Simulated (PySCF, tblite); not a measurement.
# C4H6BrF+ (doublet): geometry, infrared bands and EPR parameters

Aim: predict the infrared bands and EPR parameters of C4H6BrF+ (doublet) (`C[CH+][CH][C@H](F)Br`).

Computed with tblite 0.8.0 and PySCF 2.14.0, with density-fitted response routines of our own, on a single molecule in the gas phase. Atoms count from 0, in the outputs and in this text.

## 1. The molecule as given

12 atoms, charge 1, multiplicity 2; geometry from: force field or distance geometry start.

Bonds of the start (Å): C0–C1 1.49, C1–C2 1.49, C2–C3 1.51, C3–F4 1.40, C3–Br5 1.94, C0–H6 1.12, C0–H7 1.13, C0–H8 1.10, C1–H9 1.09, C2–H10 1.10, C3–H11 1.11.

## 2. Relaxing the molecule with GFN2-xTB

Job settings and geometry (Å):

```
{"job": {"kind": "relax", "xc": "GFN2-xTB", "basis": "xTB"}, "charge": 1, "multiplicity": 2}
C     -1.484600    -0.026400     0.817800
C     -0.760100    -0.184100    -0.474000
C      0.575000    -0.842500    -0.575500
C      1.636700     0.114600    -0.104400
F      1.396800     0.492400     1.223400
Br     1.551000     1.753700    -1.139400
H     -2.142400    -0.930100     0.912300
H     -2.108900     0.910800     0.760500
H     -0.821100     0.096600     1.690800
H     -1.236600     0.200500    -1.374400
H      0.761400    -1.215000    -1.588500
H      2.634100    -0.371400    -0.174600
```

Run with:

```sh
OMP_NUM_THREADS=1 python probes_run.py task.json out
```

One launch serves the whole session: the jobs run in the order shown.

The program printed:

```text
step      E/eV     max force
  0    -539.56884    4.727
  1    -540.08212    2.764
  2    -540.37941    1.687
  3    -540.50356    0.891
  4    -540.57632    1.138
  5    -540.63226    1.083
  6    -540.71663    0.694
  7    -540.75733    0.577
  8    -540.80393    0.630
  9    -540.83990    0.594
 10    -540.88447    0.585
 11    -540.92577    0.515
 12    -540.96427    0.467
 13    -540.99767    0.402
 14    -541.02372    0.330
 15    -541.04028    0.284
 16    -541.05278    0.345
 17    -541.06510    0.348
 18    -541.07810    0.314
 19    -541.08940    0.421
 20    -541.09817    0.174
 21    -541.10388    0.175
 22    -541.10802    0.167
 23    -541.11168    0.132
 24    -541.11475    0.111
 25    -541.11661    0.123
 26    -541.11795    0.116
 27    -541.11914    0.089
 28    -541.12030    0.075
 29    -541.12130    0.084
 30    -541.12199    0.064
 31    -541.12244    0.066
 32    -541.12293    0.068
 33    -541.12371    0.074
 34    -541.12512    0.119
 35    -541.12728    0.130
 36    -541.12988    0.129
 37    -541.13218    0.129
 38    -541.13533    0.136
 39    -541.14008    0.166
 40    -541.14512    0.190
 41    -541.14945    0.141
 42    -541.15299    0.144
 43    -541.15537    0.189
 44    -541.15830    0.230
 45    -541.16099    0.161
 46    -541.16375    0.121
 47    -541.16456    0.083
 48    -541.16543    0.093
 49    -541.16634    0.080
 50    -541.16704    0.054
 51    -541.16775    0.080
 52    -541.16828    0.061
 53    -541.16866    0.050
 54    -541.16890    0.045
 55    -541.16908    0.038
 56    -541.16927    0.044
 57    -541.16949    0.061
 58    -541.16979    0.073
 59    -541.17016    0.069
 60    -541.17055    0.053
 61    -541.17097    0.046
 62    -541.17140    0.045
 63    -541.17176    0.044
 64    -541.17196    0.039
 65    -541.17209    0.034
 66    -541.17224    0.036
 67    -541.17240    0.032
 68    -541.17259    0.036
 69    -541.17275    0.043
 70    -541.17292    0.046
 71    -541.17316    0.049
 72    -541.17356    0.061
 73    -541.17422    0.064
 74    -541.17485    0.073
 75    -541.17542    0.096
 76    -541.17599    0.080
 77    -541.17689    0.062
 78    -541.17742    0.058
 79    -541.17791    0.044
 80    -541.17814    0.038
 81    -541.17831    0.030
 82    -541.17851    0.039
 83    -541.17869    0.033
 84    -541.17876    0.021
 85    -541.17877    0.026
 86    -541.17882    0.015
 87    -541.17884    0.013
 88    -541.17888    0.011
 89    -541.17890    0.010
```

Step by step: (not every step is listed)

```csv
step,energy from step 0 (eV),largest force (eV/Å)
0,0.0000,4.7265
1,-0.5133,2.7640
2,-0.8106,1.6869
3,-0.9347,0.8912
4,-1.0075,1.1378
5,-1.0634,1.0830
6,-1.1478,0.6937
7,-1.1885,0.5774
8,-1.2351,0.6304
15,-1.4714,0.2837
22,-1.5392,0.1666
29,-1.5525,0.0840
36,-1.5610,0.1291
43,-1.5865,0.1895
50,-1.5982,0.0542
57,-1.6006,0.0606
64,-1.6031,0.0391
71,-1.6043,0.0488
78,-1.6086,0.0576
84,-1.6099,0.0210
85,-1.6099,0.0262
86,-1.6100,0.0151
87,-1.6100,0.0129
88,-1.6100,0.0115
89,-1.6101,0.0097
```

Close pairs (by a distance rule), those that changed most:

| bond | before (Å) | after (Å) | change (Å) |
| --- | --- | --- | --- |
| C1–C2 | 1.492 | 1.366 | -0.126 |
| C3–Br5 | 1.940 | 2.060 | +0.120 |
| C3–F4 | 1.401 | 1.322 | -0.080 |
| C0–C1 | 1.489 | 1.451 | -0.039 |
| C0–H7 | 1.128 | 1.097 | -0.030 |
| C2–C3 | 1.505 | 1.483 | -0.022 |
| C0–H6 | 1.122 | 1.101 | -0.021 |
| C3–H11 | 1.112 | 1.094 | -0.018 |

The next job starts from the end point, and lists it.

## 3. Infrared spectrum with GFN2-xTB

Job settings and geometry (Å):

```
{"job": {"kind": "ir", "xc": "GFN2-xTB", "basis": "xTB"}, "charge": 1, "multiplicity": 2}
C     -1.412009     0.186138     0.715587
C     -0.832695    -0.379239    -0.488149
C      0.480076    -0.397344    -0.864228
C      1.631716    -0.051571     0.003778
F      1.427151    -0.136876     1.306679
Br     1.760059     1.938191    -0.515795
H     -1.800574    -0.636947     1.334808
H     -2.328608     0.740174     0.477059
H     -0.740039     0.808936     1.299186
H     -1.528489    -0.868711    -1.165138
H      0.754361    -0.696849    -1.868158
H      2.590249    -0.506587    -0.261655
```

The program printed:

```text
mode    cm-1     km/mol
  1      62.1      5.06
  2     107.5     13.68
  3     151.6     12.02
  4     216.6      5.88
  5     240.4     11.24
  6     310.6      2.14
  7     399.2      3.75
  8     509.3      3.08
  9     682.0     11.84
 10     751.0     35.30
 11     829.2     29.19
 12     890.3     37.46
 13     902.6      5.77
 14     989.7     32.93
 15    1043.7     50.78
 16    1078.1     12.98
 17    1175.1     51.96
 18    1223.9      0.45
 19    1258.1     69.93
 20    1273.7    240.90
 21    1289.3    162.03
 22    1303.2     58.16
 23    1408.3     60.20
 24    1503.3     49.23
 25    2868.3     65.73
 26    2938.3    137.16
 27    2941.8      7.98
 28    3006.6     33.34
 29    3056.6     37.46
 30    3070.2      8.67
```

The strongest bands and the atoms that carry them (share of the mass-weighted mode):

| cm⁻¹ | km/mol | atoms |
| --- | --- | --- |
| 1175 | 52.0 | H11 28 %, C3 25 %, F4 18 % |
| 1258 | 69.9 | H11 33 %, C3 28 %, H10 12 % |
| 1274 | 240.9 | H7 27 %, H6 24 %, H10 14 % |
| 1289 | 162.0 | H6 33 %, H8 29 %, H7 18 % |
| 1303 | 58.2 | H8 16 %, C2 14 %, H10 13 %, C1 13 % |
| 1408 | 60.2 | H8 36 %, H7 19 %, H6 15 %, C2 12 % |
| 2868 | 65.7 | H6 76 %, H7 17 % |
| 2938 | 137.2 | H7 75 %, H6 17 % |

## 4. EPR parameters: B3LYP/def2-TZVP-core+pcH-1

Settings changed since step 3:

```diff
@@ -1,2 +1,2 @@
-{"job": {"kind": "ir", "xc": "GFN2-xTB", "basis": "xTB"}, "charge": 1, "multiplicity": 2}
+{"job": {"kind": "epr", "basis": "pcH-1"}, "charge": 1, "multiplicity": 2}
 C     -1.412009     0.186138     0.715587
```

Level: UKS B3LYP, def2-TZVP-core on Br, pcH-1 on C F H, non-relativistic, mean-field spin-orbit, GIAO.

The program printed:

```text
UKS, coarse grid
  cycle   1  E = -2829.63751988  |g| = 1.62e+00
  cycle   2  E = -2829.52885149  |g| = 9.00e-01
  cycle   3  E = -2829.60946324  |g| = 6.12e-01
  cycle   4  E = -2829.73552290  |g| = 1.38e-01
  cycle   5  E = -2829.73970547  |g| = 4.63e-02
  cycle   6  E = -2829.74064321  |g| = 2.08e-02
  cycle   7  E = -2829.74090949  |g| = 4.82e-03
  cycle   8  E = -2829.74091861  |g| = 1.21e-03
  cycle   9  E = -2829.74092106  |g| = 4.50e-04
UKS, final grid
  cycle   1  E = -2829.74090166  |g| = 6.54e-04
  cycle   2  E = -2829.74090108  |g| = 1.19e-03
  cycle   3  E = -2829.74090189  |g| = 1.82e-04
  cycle   4  E = -2829.74090191  |g| = 4.45e-05
  cycle   5  E = -2829.74090191  |g| = 2.90e-05
E = -2829.74090191 Eh   <S^2> = 0.7555 (exact 0.7500)
g shifts (ppm)      1          2          3
  rmc          -219       -219       -219
  gc             -7         68         46
  oz_so        -790      36516     195970
  total        -988      36374     195835
hyperfine (MHz)  atom isotope    a_iso     a_fc   dipolar eigenvalues
    0   13C     -11.28     -11.33     -4.41     -2.75      7.16
    1   13C      15.36      15.40    -29.08    -26.15     55.23
    2   13C      22.41      22.97    -30.18    -26.75     56.93
    3   13C      -2.36      -3.24     -3.30     -1.18      4.48
    4   19F     -10.96     -10.28    -10.97      3.94      7.03
    5  79Br     128.25     -33.77   -348.55   -325.42    673.97
    6    1H     109.01     109.05     -4.74     -1.89      6.63
    7    1H      64.42      64.42     -3.99     -3.26      7.26
    8    1H      -1.75      -1.69     -3.36     -0.03      3.38
    9    1H     -10.81     -10.77    -13.39     -4.55     17.95
   10    1H     -13.46     -13.32    -13.22     -3.27     16.49
   11    1H      -0.71      -0.89     -3.61     -0.44      4.04
```

It took 2.5 min on 1 thread of Arm Neoverse V2, shared host; peak memory 1.1 GiB.

Principal g values 2.00133, 2.03869, 2.19815; g(iso) = 2.07939, against 2.00232 for a free electron.

Hyperfine couplings; where a row names several nuclei, a(iso) is their mean (it holds for fast rotation or exchange) and the dipolar term the largest among them:

| nuclei | isotope | a(iso) (MHz) | a(iso) (G, at g = 2.0023) | largest dipolar term (MHz) |
| --- | --- | --- | --- | --- |
| Br5 | 79Br | 128.2 | 45.8 | 674.0 |
| H6, H7, H8 | 1H | 57.2 | 20.4 | 7.3 |
| C2 | 13C | 22.4 | 8.0 | 56.9 |
| C1 | 13C | 15.4 | 5.5 | 55.2 |
| H10 | 1H | -13.5 | -4.8 | 16.5 |
| C0 | 13C | -11.3 | -4.0 | 7.2 |
| F4 | 19F | -11.0 | -3.9 | -11.0 |
| H9 | 1H | -10.8 | -3.9 | 17.9 |
| C3 | 13C | -2.4 | -0.8 | 4.5 |
| H11 | 1H | -0.7 | -0.3 | 4.0 |

Mulliken spin populations:

```
atom  value (e)
  C0       0.00
  C1       0.32
  C2       0.29
  C3      -0.03
  F4       0.00
 Br5       0.38
  H6       0.04
  H7       0.02
  H8       0.00
  H9      -0.01
 H10      -0.01
 H11       0.00
```

In first order the couplings over 0.8 MHz of 79Br, 1H, 19F give 128 distinct lines over 211.1 G, if the averaged nuclei exchange fast; the same motion can average rows kept apart here too.

Orbitals, density, ELF and potential are computed afterwards from the orbital file.

ELF in a plane through or near 7 of the atoms.

Ten even steps from '0' (0.00) to '9' (1.00):
```
0000000000000000000000000000
0000000000000000000000000000
0000000000000000000000000000
0000000002420000232000000000
0000000069995003999700000000
0000000089998216999910000000
0000000059997337999700000000
0000000005862673797100000000
0000002113633775363000000000
0000026755885665885443100000
0000026773262014645665200000
0000002453430015822653100000
0000000123321028997321000000
0000000001233018998200000000
0000000000132006997100000000
0000000000000001752000000000
0000000000000000000000000000
0000000000000000000000000000
0000000000000000000000000000
0000000000000000000000000000
```
The map spans 10.3 Å across and 8.7 Å up, centred on the molecule. Atoms in the plane (x, y in Å): C0 (1.5, -0.4), C1 (0.7, 0.8), C2 (-0.7, 0.8), C3 (-1.6, -0.3), H8 (1.0, -1.3), H9 (1.2, 1.7), H10 (-1.2, 1.8).

On the surface of density 0.002 e/bohr³ the electrostatic potential runs from 3.30 V near F4 to 5.95 V near H11.

The spin density lies nearest to Br5 36 %; C1, C2 about 24 % each.

## 5. Summary of results

| quantity | value |
| --- | --- |
| strongest single infrared mode (GFN2-xTB) | 1274 cm⁻¹, 241 km/mol |
| zero-point energy (GFN2-xTB) | 53.6 kcal/mol |
| g(iso) (B3LYP) | 2.07939 |
| ⟨S²⟩ | 0.756 (exact 0.75) |
| largest a(iso) (averaged by class) | 79Br on Br5, 128.2 MHz |

**Reading.** The optimisation took 89 steps and gained 1.610 eV; among the close pairs (by a distance rule), C1–C2 changed most, from 1.492 to 1.366 Å. No mode is imaginary among the 30: a minimum at this level. The strongest single mode, at 1274 cm⁻¹, is spread over many atoms; the largest shares are those of H7, H6. Unscaled tight-binding wavenumbers are off by several per cent, some by more. Its intensities can rank the bands wrongly. The largest spin populations lie on Br5 (0.38 e), C1 (0.32 e), C2 (0.29 e). The isotropic g lies 77.1 ppt above the free-electron value. The hyperfine terms hold no scalar relativity, which the heavier nuclei need. These values are for one conformer; the search (at its own cheap level) found 2 more, at 0.99, 1.00 kcal/mol, and measured spectra average over such forms.
